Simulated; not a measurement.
# CsB5: what a guessed cell relaxes into

The task: take a trial cell of CsB5 to zero force and stress.

Program: an electronic-structure code. Level of theory: DFT PBE, scalar-relativistic, plane waves, PAW. These are calculated values, not measurements.

### Step 1. The structure to begin with

It takes space group P6/mmm (No. 191, hexagonal). The conventional cell has a = 5.157 Å, b = 5.157 Å, c = 4.233 Å, α = 90.00°, β = 90.00°, γ = 120.00°. Cs (site symmetry 6/mmm) has 18 B at 2.98 to 3.34 Å as nearest neighbours. B (site symmetry mmm) is surrounded by 8 B at 2.58 to 2.59 Å and 4 Cs at 3.34 Å. Around B (site symmetry -6m2) lie 9 B at 2.59 to 2.98 Å and 3 Cs at 2.98 Å.

Coordinates:

```cif
data_structure
_symmetry_space_group_name_H-M 'P 1'
_symmetry_Int_Tables_number 1
_cell_length_a 5.1572
_cell_length_b 5.1572
_cell_length_c 4.2327
_cell_angle_alpha 90.000
_cell_angle_beta 90.000
_cell_angle_gamma 120.000
_cell_volume 97.50
loop_
_atom_site_label
_atom_site_type_symbol
_atom_site_fract_x
_atom_site_fract_y
_atom_site_fract_z
_atom_site_occupancy
Cs1 Cs 0.00000 0.00000 0.00000 1
B1 B 0.50000 0.00000 0.50000 1
B2 B 0.50000 0.50000 0.50000 1
B3 B 0.00000 0.50000 0.50000 1
B4 B 0.33333 0.66667 0.00000 1
B5 B 0.66667 0.33333 0.00000 1
```

A structure generator made this guess: species swapped into a database cell of HoCo5 (P6/mmm, No. 191), with Cs on the Ho sites and B on the Co sites. Its size is a rough estimate.

### Step 2. The guess as it stands, on a coarse mesh

Contents of input.yaml:

```yaml
crystal:
  lattice:
    - [5.15724323, 0.0, 0.0]
    - [-2.57862161, 4.46630365, 0.0]
    - [0.0, 0.0, 4.23272213]
  atoms:
    - { symbol: Cs, position: [0.0, 0.0, 0.0] }
    - { symbol: B, position: [0.5, 0.0, 0.5] }
    - { symbol: B, position: [0.5, 0.5, 0.5] }
    - { symbol: B, position: [0.0, 0.5, 0.5] }
    - { symbol: B, position: [0.33333333, 0.66666667, 0.0] }
    - { symbol: B, position: [0.66666667, 0.33333333, 0.0] }
basis:
  ecutwfc: 420
kpoints:
  mp_grid: { grid: [6, 6, 4] }
hamiltonian:
  xc: pbe
scf:
  occupations: { method: gaussian, width: 0.1 }
  lower_state_search: "off"
output:
  forces: true
  stress: true
  eigenvalues: true
```

Run with:

```bash
$ dft run input.yaml --threads 1 --pin off --max-ram 2048MiB --backend cpu --events-out ev --progress --plain --runs-dir out
```

Output, shortened:

```text
[...]
SCF converged after 7 iterations
Free energy (F): -6434.872593 eV
[...]
E sigma→0 (E₀):  -6434.856436 eV
Entropy (-TS):   -0.032313 eV (-5.385 meV/atom)
Fermi energy:    5.823662 eV
[...]
--- Forces (eV/Å), atoms counted from 1 ---
  atom   1  Cs    -0.00000000     0.00000000     0.00000000
  atom   2  B      0.00000000    -0.00000000     0.00000000
  atom   3  B      0.00000000     0.00000000     0.00000000
  atom   4  B      0.00000000     0.00000000     0.00000000
  atom   5  B      0.00000000    -0.00000000    -0.00000000
  atom   6  B     -0.00000000     0.00000000     0.00000000
[...]
--- Stress (GPa, compression-positive) ---
       -9.453630      -0.000000      -0.000000
       -0.000000      -9.453630      -0.000000
       -0.000000      -0.000000     -24.667472
  P = ⅓ Tr σ = -14.5249 GPa (-145.249 kbar)
--- Band table (eV; the first three rows and the last of 21) ---
  k-point 0: bands = ["-14.7572", "-3.6185", "-2.1524", "-2.1524", "-1.5408", "0.4540", "1.5151", "1.5151", "2.7600", "3.4197", "5.5760", "5.5760", "6.4618", "7.4336", "7.6099", "7.6099", "8.0247", "8.0247"]
[...]
```

Wall time 2.7 s (1 thread of Arm Neoverse V1, shared host); peak memory 0.34 GiB.

The probe gives pressure -14.5 GPa, largest force 0.00 eV/Å, gap on this mesh none (metal). A guess like this is first relaxed loosely on the coarse mesh.

### Step 3. Coarse relaxation

Edit input.yaml of step 2 so:

```diff
@@ -25 +25,6 @@
   eigenvalues: true
+relax:
+  adjacent_minimum: "off"
+  f_tol: 0.04
+  max_steps: 70
+  cell: { stress_tol: 0.4 }
```

Run with:

```bash
$ dft run input.yaml --threads 1 --pin off --max-ram 2048MiB --backend cpu --events-out ev --progress --plain --runs-dir out
```

Output:

```text
Warning: RAYON_NUM_THREADS=1 ignored (pool sized by the plan → 1); use --threads N
Engine: dft, aarch64-unknown-linux-gnu
Pseudopotentials: kind: paw
Pseudopotential: Cs, paw, valence charge 9, recommended cutoff 420 eV (normal), Cs.paw
Pseudopotential: B, paw, valence charge 3, recommended cutoff 420 eV (normal), B.paw
Functional definition: PBE
  parameter kappa = 0.804
  parameter beta = 0.06672455060314922
  exchange = pbe_x(kappa = kappa, mu = beta*pi^2/3)
  correlation = pbe_c(beta = beta)
Crystal: 6 atoms, lattice volume = 97.496 Å³
Basis set: ecut = 420 eV, 1893 PW (Γ), exchange–correlation on 72×72×60 points (8 copies of the dense FFT grid, shifted against one another)
Bands: 18, of which v1, the nominal top of the filled ones, is band 12 counted from 1 (11 counted from 0)
Symmetry: 24 space group operations
Space group: P6/mmm (ITA 191), of the structure as read, at distance tolerance 4.6e-5 Å
k-points: 21 of 144
Non-local potential: Cs, projectors of the file, l = 0: 3, l = 1: 2, l = 2: 2, l = 3: 2
Non-local potential: B, projectors of the file, l = 0: 2, l = 1: 2, l = 2: 1
PAW form: soft (Blöchl's): semilocal exchange-correlation on the pseudo side does not see the compensation charge
PAW one-centre angular grid: Cs, 194 points (default); XC on 64 Gauss nodes
PAW one-centre angular grid: B, 110 points (default); XC on 64 Gauss nodes
Initial density: superposition of atomic densities (neutral atoms: chi_scale 0, normalization atom), corrected by the library's trained network
Initial wavefunctions: pseudopotential atomic-orbital guess
Functional: x = pbe(κ = 0.804, μ = 0.2195149727645171), c = pbe(β = 0.06672455060314922)
SCF iter   1: F=—  HF=-6434.874809 eV  |F-HF|=—  |Δ(HF+E_count)|=         —  Δρ=2.42e-3  dr2=9.02e-3  ethr=1.77e-3  ⟨swp⟩=5.6  Hψ=1919  notcnv=0
preconditioner: auto → Kerker (q_TF=auto, 2.160 Å⁻¹)  [metal: Δε(μ)=0.027 eV  Ē_g=6.885 eV  σ=0.100 eV  W_gap=0.15  n_scr=20 (ndim 8)  ℏωp=17.6 eV  f_vac=0.000  D(μ)=6.42/eV (n_scr^D=70)]
SCF iter   2: F=—  HF=-6434.873212 eV  |F-HF|=—  |Δ(HF+E_count)|=   1.60e-3  Δρ=1.48e-3  dr2=4.15e-3  ethr=3.76e-5  ⟨swp⟩=2.0  Hψ=621  notcnv=0
SCF iter   3: F=—  HF=-6434.872562 eV  |F-HF|=—  |Δ(HF+E_count)|=   6.50e-4  Δρ=3.61e-4  dr2=1.41e-4  ethr=1.73e-5  ⟨swp⟩=2.1  Hψ=557  notcnv=0
SCF iter   4: F=—  HF=-6434.872566 eV  |F-HF|=—  |Δ(HF+E_count)|=   3.46e-6  Δρ=1.20e-4  dr2=3.42e-5  ethr=5.87e-7  ⟨swp⟩=2.5  Hψ=544  notcnv=0
SCF iter   5: F=—  HF=-6434.872592 eV  |F-HF|=—  |Δ(HF+E_count)|=   2.61e-5  Δρ=4.54e-5  dr2=2.67e-6  ethr=1.43e-7  ⟨swp⟩=2.6  Hψ=605  notcnv=0
SCF iter   6: F=—  HF=-6434.872593 eV  |F-HF|=—  |Δ(HF+E_count)|=   5.19e-7  Δρ=1.39e-5  dr2=4.39e-7  ethr=1.11e-8  ⟨swp⟩=2.2  Hψ=583  notcnv=0
SCF iter   7: F=-6434.872593 eV  HF=-6434.872593 eV  |F-HF|=6.65e-9  |Δ(HF+E_count)|=   4.83e-8  Δρ=3.26e-6  dr2=1.37e-8  ethr=4.17e-10  ⟨swp⟩=6.6  Hψ=1642  notcnv=0
SCF 1 converged in 7 iterations: F = -6434.872593 eV  dr2 = 1.37e-8
relax step   1: F+E_penalty+E_count = -6434.87259260 eV  Δ(F+E_penalty+E_count) = +0.000e0 eV  max|allowed force component| = 3.701e-17 eV/Å  Δτ_max = 0.0000 Å  P = -14.525 GPa  Ω = 97.496 Å³  (7 SCF iters, dr2 threshold 1.00e-7 eV, accepted)
Crystal: 6 atoms, lattice volume = 89.413 Å³
Basis set: ecut = 420 eV, 1747 PW (Γ), exchange–correlation on 72×72×60 points (8 copies of the dense FFT grid, shifted against one another)
Initial density: handed on by an earlier stage of this run
Initial wavefunctions: those handed on with the density
iter 1 solved again at ethr=4.81e-5 eV; its pass at ethr=3.10e-3 eV (dr2=1.15e-2 eV) is discarded
SCF iter   1: F=—  HF=-6435.814703 eV  |F-HF|=—  |Δ(HF+E_count)|=         —  Δρ=3.04e-3  dr2=1.19e-2  ethr=4.81e-5  ⟨swp⟩=2.0  Hψ=2539  notcnv=0
preconditioner: auto → Kerker (q_TF=auto, 2.191 Å⁻¹)  [metal: Δε(μ)=0.011 eV  Ē_g=7.160 eV  σ=0.100 eV  W_gap=0.06  n_scr=20 (ndim 8)  ℏωp=18.4 eV  f_vac=0.000  D(μ)=5.13/eV (n_scr^D=46)]
SCF iter   2: F=—  HF=-6435.812812 eV  |F-HF|=—  |Δ(HF+E_count)|=   1.89e-3  Δρ=1.58e-3  dr2=2.43e-3  ethr=4.81e-5  ⟨swp⟩=1.2  Hψ=398  notcnv=0
SCF iter   3: F=—  HF=-6435.812341 eV  |F-HF|=—  |Δ(HF+E_count)|=   4.71e-4  Δρ=4.66e-4  dr2=2.61e-4  ethr=1.01e-5  ⟨swp⟩=1.0  Hψ=390  notcnv=0
SCF iter   4: F=—  HF=-6435.812326 eV  |F-HF|=—  |Δ(HF+E_count)|=   1.54e-5  Δρ=8.90e-5  dr2=5.82e-6  ethr=1.09e-6  ⟨swp⟩=2.3  Hψ=629  notcnv=0
SCF iter   5: F=-6435.812327 eV  HF=-6435.812327 eV  |F-HF|=4.33e-8  |Δ(HF+E_count)|=   1.94e-6  Δρ=1.55e-5  dr2=4.74e-7  ethr=2.50e-9  ⟨swp⟩=5.1  Hψ=1717  notcnv=0
SCF 2 converged in 5 iterations: F = -6435.812327 eV  dr2 = 4.74e-7
relax step   2: F+E_penalty+E_count = -6435.81232743 eV  Δ(F+E_penalty+E_count) = -9.397e-1 eV  max|allowed force component| = 2.467e-17 eV/Å  Δτ_max = 0.0000 Å  P = -14.349 GPa  Ω = 89.413 Å³  energy of the carried Pulay correction = +3.351e-3 eV  (5 SCF iters, dr2 threshold 6.00e-7 eV, accepted)
Crystal: 6 atoms, lattice volume = 82.700 Å³
Basis set: ecut = 420 eV, 1627 PW (Γ), exchange–correlation on 72×72×60 points (8 copies of the dense FFT grid, shifted against one another)
iter 1 solved again at ethr=3.99e-5 eV; its pass at ethr=3.10e-3 eV (dr2=9.57e-3 eV) is discarded
SCF iter   1: F=—  HF=-6436.731796 eV  |F-HF|=—  |Δ(HF+E_count)|=         —  Δρ=3.33e-3  dr2=9.89e-3  ethr=3.99e-5  ⟨swp⟩=2.0  Hψ=2558  notcnv=0
preconditioner: auto → Kerker (q_TF=auto, 2.220 Å⁻¹)  [metal: Δε(μ)=0.031 eV  Ē_g=7.501 eV  σ=0.100 eV  W_gap=0.17  n_scr=20 (ndim 8)  ℏωp=19.2 eV  f_vac=0.000  D(μ)=2.98/eV (n_scr^D=26)]
SCF iter   2: F=—  HF=-6436.730153 eV  |F-HF|=—  |Δ(HF+E_count)|=   1.64e-3  Δρ=1.96e-3  dr2=3.27e-3  ethr=3.99e-5  ⟨swp⟩=1.0  Hψ=378  notcnv=0
SCF iter   3: F=—  HF=-6436.729386 eV  |F-HF|=—  |Δ(HF+E_count)|=   7.66e-4  Δρ=3.44e-4  dr2=1.45e-4  ethr=1.36e-5  ⟨swp⟩=2.0  Hψ=575  notcnv=0
SCF iter   4: F=—  HF=-6436.729389 eV  |F-HF|=—  |Δ(HF+E_count)|=   2.07e-6  Δρ=1.01e-4  dr2=6.54e-6  ethr=6.06e-7  ⟨swp⟩=2.6  Hψ=551  notcnv=0
SCF iter   5: F=-6436.729389 eV  HF=-6436.729389 eV  |F-HF|=2.19e-8  |Δ(HF+E_count)|=   9.03e-7  Δρ=1.62e-5  dr2=2.40e-7  ethr=2.50e-9  ⟨swp⟩=5.4  Hψ=1753  notcnv=0
SCF 3 converged in 5 iterations: F = -6436.729389 eV  dr2 = 2.40e-7
relax step   3: F+E_penalty+E_count = -6436.72938944 eV  Δ(F+E_penalty+E_count) = -9.171e-1 eV  max|allowed force component| = 2.776e-17 eV/Å  Δτ_max = 0.0000 Å  P = -13.240 GPa  Ω = 82.700 Å³  energy of the carried Pulay correction = +6.363e-3 eV  (5 SCF iters, dr2 threshold 6.00e-7 eV, accepted)
[... 12 lines left out ...]
relax step   4: F+E_penalty+E_count = -6437.61106895 eV  Δ(F+E_penalty+E_count) = -8.817e-1 eV  max|allowed force component| = 1.850e-17 eV/Å  Δτ_max = 0.0000 Å  P = -11.784 GPa  Ω = 77.569 Å³  energy of the carried Pulay correction = +8.820e-3 eV  (6 SCF iters, dr2 threshold 6.00e-7 eV, accepted)
[... 12 lines left out ...]
relax step   5: F+E_penalty+E_count = -6438.50605221 eV  Δ(F+E_penalty+E_count) = -8.950e-1 eV  max|allowed force component| = 1.773e-17 eV/Å  Δτ_max = 0.0000 Å  P = -9.108 GPa  Ω = 72.318 Å³  energy of the carried Pulay correction = +1.149e-2 eV  (6 SCF iters, dr2 threshold 6.00e-7 eV, accepted)
[... 13 lines left out ...]
relax step   6: F+E_penalty+E_count = -6439.36565944 eV  Δ(F+E_penalty+E_count) = -8.596e-1 eV  max|allowed force component| = 2.313e-17 eV/Å  Δτ_max = 0.0000 Å  P = -5.329 GPa  Ω = 68.697 Å³  energy of the carried Pulay correction = +1.343e-2 eV  (6 SCF iters, dr2 threshold 6.00e-7 eV, accepted)
[... 12 lines left out ...]
relax step   7: F+E_penalty+E_count = -6439.92280160 eV  Δ(F+E_penalty+E_count) = -5.571e-1 eV  max|allowed force component| = 3.701e-17 eV/Å  Δτ_max = 0.0000 Å  P = -2.565 GPa  Ω = 67.717 Å³  energy of the carried Pulay correction = +1.396e-2 eV  (6 SCF iters, dr2 threshold 6.00e-7 eV, accepted)
[... 12 lines left out ...]
relax step   8: F+E_penalty+E_count = -6440.00400635 eV  Δ(F+E_penalty+E_count) = -8.120e-2 eV  max|allowed force component| = 5.078e-17 eV/Å  Δτ_max = 0.0000 Å  P = +1.718 GPa  Ω = 66.204 Å³  energy of the carried Pulay correction = +1.481e-2 eV  (6 SCF iters, dr2 threshold 6.00e-7 eV, accepted)
[... 12 lines left out ...]
relax step   9: F+E_penalty+E_count = -6440.00855607 eV  Δ(F+E_penalty+E_count) = -4.550e-3 eV  max|allowed force component| = 2.159e-17 eV/Å  Δτ_max = 0.0000 Å  P = +0.220 GPa  Ω = 67.040 Å³  energy of the carried Pulay correction = +1.434e-2 eV  (6 SCF iters, dr2 threshold 6.00e-7 eV, accepted)
Basis set: ecut = 420 eV, 1287 PW (Γ), exchange–correlation on 72×72×40 points (8 copies of the dense FFT grid, shifted against one another)
Initial wavefunctions: pseudopotential atomic-orbital guess (no wavefunctions were taken with the density)
iter 1 solved again at ethr=5.23e-7 eV; its pass at ethr=3.10e-3 eV (dr2=1.26e-4 eV) is discarded
SCF iter   1: F=—  HF=-6440.004282 eV  |F-HF|=—  |Δ(HF+E_count)|=         —  Δρ=2.18e-4  dr2=3.00e-6  ethr=5.23e-7  ⟨swp⟩=3.0  Hψ=3091  notcnv=0
preconditioner: auto → none  [metal: Δε(μ)=0.057 eV  Ē_g=9.919 eV  σ=0.100 eV  W_gap=0.31  n_scr=8 (ndim 8)  ℏωp=22.2 eV  f_vac=0.000  D(μ)=3.60/eV (n_scr^D=32)]
SCF iter   2: F=—  HF=-6440.004308 eV  |F-HF|=—  |Δ(HF+E_count)|=   2.60e-5  Δρ=1.11e-4  dr2=7.81e-7  ethr=1.25e-8  ⟨swp⟩=2.4  Hψ=622  notcnv=0
SCF iter   3: F=—  HF=-6440.004315 eV  |F-HF|=—  |Δ(HF+E_count)|=   7.12e-6  Δρ=3.88e-6  dr2=8.39e-9  ethr=3.25e-9  ⟨swp⟩=2.0  Hψ=605  notcnv=0
iter 4 did not close the SCF: its close was put off for the readings that it lacked (scf_convergence_deferred on its scf_iter line)
SCF iter   4: F=-6440.004315 eV  HF=-6440.004315 eV  |F-HF|=1.80e-10  |Δ(HF+E_count)|=   1.77e-9  Δρ=8.79e-7  dr2=4.44e-10  ethr=3.49e-11  ⟨swp⟩=2.0  Hψ=617  notcnv=0
iter 5 did not close the SCF: its close was put off for the readings that it lacked (scf_convergence_deferred on its scf_iter line)
SCF iter   5: F=-6440.004315 eV  HF=-6440.004315 eV  |F-HF|=2.73e-12  |Δ(HF+E_count)|=  4.55e-12  Δρ=1.56e-7  dr2=1.24e-11  ethr=1.85e-12  ⟨swp⟩=2.4  Hψ=581  notcnv=0
SCF iter   6: F=-6440.004315 eV  HF=-6440.004315 eV  |F-HF|=0.00e0  |Δ(HF+E_count)|=    0.00e0  Δρ=2.30e-8  dr2=1.48e-13  ethr=1.00e-12  ⟨swp⟩=2.0  Hψ=924  notcnv=0
SCF 10 converged in 6 iterations: F = -6440.004315 eV  dr2 = 1.48e-13
relax step  10: F+E_penalty+E_count = -6440.00431521 eV  Δ(F+E_penalty+E_count) = +4.241e-3 eV  max|allowed force component| = 1.696e-17 eV/Å  Δτ_max = 0.0000 Å  P = +0.182 GPa  Ω = 67.040 Å³  stress off target by 2.99e-1 GPa  SCF on the basis re-selected at this cell (its energy is not comparable with the rows above)  (6 SCF iters)
basis re-selected at this cell: Δ(F+E_penalty+E_count) = +4.241e-3 eV, ΔP = -0.038 GPa vs the last step (what re-selecting the basis moved, of the pressure what is left beyond the Pulay correction that the steps carried, after the strain that the cell walked since its last selection, with what the two solves' SCF thresholds leave and, on support functions, any second-order correction that the steps lacked; it is no measure of the basis error at this ecutwfc). The dense FFT grid was sized anew with the basis: this SCF ran on 36×36×20 points, the steps before it on 36×36×30, so part of this shift can come from that change (see relax.cell in the input reference). This SCF's stress stands 2.99e-1 GPa from its target on what of the cell is left free (relax.cell.stress_tol is 4.00e-1 GPa) and its largest allowed force component is 1.70e-17 eV/Å (relax.f_tol is 4.00e-2 eV/Å): within both
SCF converged after 6 iterations
Free energy (F): -6440.004315 eV
Harris-Foulkes:  -6440.004315 eV  (|F-HF|=0.00e0)
Internal energy: -6439.986324 eV  (E = F + TS)
E sigma→0 (E₀):  -6439.995319 eV
Entropy (-TS):   -0.017992 eV (-2.999 meV/atom)
Fermi energy:    10.263417 eV
--- Per-component energies (eV) ---
  E_band       = 75.202516
  E_kinetic    = 360.346466
  E_local      = -115.598251  (includes V_loc(G=0)·N_el)
  E_nonlocal   = 93.840644
  E_hartree    = 40.103304
  E_xc         = -329.687616
  E_vxc        = -310.786523  (∫ρ·V_xc dr)
  E_paw        = -5458.516769  (= ΣΔE_a)
  E_vpaw       = -32.806414  (= ΣTr[D̂ρ^β])
  E_aug_tail   = -0.000011  (compensation charges beyond the density's cutoff)
  E_ewald      = -1030.474090
  E_smearing   = -0.017992  (= −TS)
  E_closure    = 0.000000  (closes the sum)
  Σ components = -6440.004315   (vs F -6440.004315, Δ=0.00e0)
--- Forces (eV/Å), atoms counted from 1 ---
  atom   1  Cs     0.00000000     0.00000000     0.00000000
  atom   2  B      0.00000000    -0.00000000     0.00000000
  atom   3  B      0.00000000     0.00000000     0.00000000
  atom   4  B      0.00000000    -0.00000000     0.00000000
  atom   5  B     -0.00000000     0.00000000    -0.00000000
  atom   6  B      0.00000000    -0.00000000     0.00000000
  max |Σ_I F_I| component: 9.25e-18 eV/Å
--- Stress (GPa, compression-positive) ---
        0.299032       0.000000      -0.000000
        0.000000       0.299032      -0.000000
       -0.000000      -0.000000      -0.052726
  P = ⅓ Tr σ = 0.1818 GPa (1.818 kbar)
--- Band table (eV; the first three rows and the last of 21) ---
  k-point 0: bands = ["-11.8444", "-1.8320", "0.3788", "0.3788", "1.6684", "2.8999", "2.8999", "5.9437", "9.2889", "9.2889", "9.9437", "13.7924", "14.1500", "14.1982", "14.4268", "14.4268", "14.5888", "14.5888"]
  k-point 1: bands = ["-11.0612", "-1.0713", "1.2513", "1.2513", "1.6444", "2.5119", "3.7871", "3.7871", "6.3601", "9.3446", "9.3446", "10.1942", "10.9096", "10.9096", "12.9334", "12.9334", "14.7920", "17.1400"]
  k-point 2: bands = ["-9.9559", "-2.0044", "2.0178", "2.1300", "2.5952", "2.5952", "4.1365", "5.7896", "5.7896", "6.9475", "7.3749", "7.3749", "7.8051", "7.8051", "13.4521", "13.4521", "15.5620", "15.8257"]
  k-point 20: bands = ["-9.9130", "-1.6235", "1.0680", "1.0680", "2.0084", "2.0084", "5.3376", "5.3376", "5.9814", "7.3042", "8.8079", "8.8079", "10.9140", "10.9140", "12.5110", "13.2670", "13.4877", "13.4877"]
--- Relaxed structure (9 steps of the walk, 9 accepted, 1 SCFs on fresh bases) ---
  F+E_penalty+E_count = -6440.00431521 eV   max|allowed force component| = 1.696e-17 eV/Å   (the final SCF, on the basis selected at the relaxed cell)
  cell:  # Å, volume = 67.0401 Å³
    - [5.2084007880097705, -2.9153865949218414e-9, 1.5825750681342075e-33]
    - [-2.6042003914800866, 4.510607396965043, -1.0601242690809576e-34]
    - [1.8892688394430802e-33, 6.494361635585588e-34, 2.8536125089984727]
  atoms:
    - { symbol: Cs, position: [2.4043547736324294e-36, 2.500438762372582e-35, -8.856669490977666e-36] }
    - { symbol: B, position: [0.5, -7.198987937444102e-35, 0.5000000000000001] }
    - { symbol: B, position: [0.5, 0.49999999999999994, 0.5000000000000001] }
    - { symbol: B, position: [-2.1736239929486393e-34, 0.5, 0.5000000000000001] }
    - { symbol: B, position: [0.3333333333333333, 0.6666666666666666, -5.135090922833103e-35] }
    - { symbol: B, position: [0.6666666666666667, 0.3333333333333333, -3.983680688750685e-36] }
```

Run time: 27 s. Hardware: 1 thread of Arm Neoverse V1, shared host; peak memory 0.35 GiB.

The steps of the relaxation:

| step | E - E(step 1) (eV/cell) | largest force component (eV/Å) | pressure (GPa) | volume (Å³) |
| --- | --- | --- | --- | --- |
| 1 | 0.0000 | 0.0000 | -14.52 | 97.50 |
| 2 | -0.9397 | 0.0000 | -14.35 | 89.41 |
| 3 | -1.8568 | 0.0000 | -13.24 | 82.70 |
| 4 | -2.7385 | 0.0000 | -11.78 | 77.57 |
| 5 | -3.6335 | 0.0000 | -9.11 | 72.32 |
| 6 | -4.4931 | 0.0000 | -5.33 | 68.70 |
| 7 | -5.0502 | 0.0000 | -2.57 | 67.72 |
| 8 | -5.1314 | 0.0000 | 1.72 | 66.20 |
| 9 | -5.1360 | 0.0000 | 0.22 | 67.04 |
| 10 | -5.1317 | 0.0000 | 0.18 | 67.04 |

Step 1 is the start. Step 10 repeats the geometry before it on a plane-wave basis chosen anew for that cell, so its energy need not be comparable with the rows above.

|  | before | after | change |
| --- | --- | --- | --- |
| a (Å) | 5.157 | 5.208 | +1.0 % |
| b (Å) | 5.157 | 5.208 | +1.0 % |
| c (Å) | 4.233 | 2.854 | -32.6 % |
| volume (Å³/atom) | 16.25 | 11.17 | -31.2 % |
| shortest distance (Å) | 2.579 | 2.073 | -19.6 % |
| space group (0.01 Å) | P6/mmm | P6/mmm | same |

Forces and stress were held to the start's 24 operations: a distortion of lower symmetry was not tested.

### Step 4. Coarse relaxation, continued

The end of the coarse run is made exact in the group found at a tolerance of 0.06 Å and reduced to its primitive cell.

Contents of input.yaml:

```yaml
crystal:
  lattice:
    - [5.208400788, 0.0, 0.0]
    - [-2.604200394, 4.5106073955, 0.0]
    - [0.0, 0.0, 2.853612509]
  atoms:
    - { symbol: Cs, position: [0.0, 0.0, 0.0] }
    - { symbol: B, position: [0.5, 0.0, 0.5] }
    - { symbol: B, position: [0.5, 0.5, 0.5] }
    - { symbol: B, position: [0.0, 0.5, 0.5] }
    - { symbol: B, position: [0.3333333333, 0.6666666667, 0.0] }
    - { symbol: B, position: [0.6666666667, 0.3333333333, 0.0] }
basis:
  ecutwfc: 420
kpoints:
  mp_grid: { grid: [6, 6, 6] }
hamiltonian:
  xc: pbe
scf:
  occupations: { method: gaussian, width: 0.1 }
  lower_state_search: "off"
output:
  forces: true
  stress: true
  eigenvalues: true
relax:
  adjacent_minimum: "off"
  f_tol: 0.04
  max_steps: 70
  cell: { stress_tol: 0.4 }
```

Run with:

```bash
$ dft run input.yaml --threads 1 --pin off --max-ram 2048MiB --backend cpu --events-out ev --progress --plain --runs-dir out
```

Output, shortened:

```text
[...]
relax step   6: F+E_penalty+E_count = -6440.23297256 eV  Δ(F+E_penalty+E_count) = +4.912e-4 eV  max|allowed force component| = 3.701e-17 eV/Å  Δτ_max = 0.0000 Å  P = -0.097 GPa  Ω = 66.110 Å³  stress off target by 1.00e-1 GPa  SCF on the basis re-selected at this cell (its energy is not [...]
SCF converged after 7 iterations
Free energy (F): -6440.232973 eV
[...]
E sigma→0 (E₀):  -6440.229157 eV
Entropy (-TS):   -0.007631 eV (-1.272 meV/atom)
Fermi energy:    10.316266 eV
[...]
--- Forces (eV/Å), atoms counted from 1 ---
  atom   1  Cs     0.00000000     0.00000000     0.00000000
  atom   2  B      0.00000000     0.00000000     0.00000000
  atom   3  B     -0.00000000     0.00000000     0.00000000
  atom   4  B      0.00000000    -0.00000000     0.00000000
  atom   5  B     -0.00000000    -0.00000000     0.00000000
[...]
--- Relaxed structure (5 steps of the walk, 5 accepted, 1 SCFs on fresh bases) ---
  F+E_penalty+E_count = -6440.23297256 eV   max|allowed force component| = 3.701e-17 eV/Å   (the final SCF, on the basis selected at the relaxed cell)
  cell:  # Å, volume = 66.1100 Å³
    - [5.129496277096108, 7.407778620111388e-33, 8.230865133457097e-35]
    - [-2.564748138548054, 4.442274084582931, 2.439712063606121e-34]
    - [4.5095799384020505e-35, 1.8038319753608202e-34, 2.9012647084931467]
  atoms:
    - { symbol: Cs, position: [1.0550699664433842e-33, -3.092300775236499e-34, 5.147557589468029e-84] }
    - { symbol: B, position: [0.5, 3.1712935510515787e-35, 0.5] }
    - { symbol: B, position: [0.5, 0.5, 0.5] }
    - { symbol: B, position: [-1.45472458675075e-35, 0.5, 0.5] }
    - { symbol: B, position: [0.33333333333333326, 0.6666666666666667, -1.0691058840368783e-50] }
    - { symbol: B, position: [0.6666666666666669, 0.3333333333333333, 0.0] }
```

Run time: 15 s. Hardware: 1 thread of Arm Neoverse V1, shared host; peak memory 0.34 GiB.

(Part 1 of 2 ends here.)
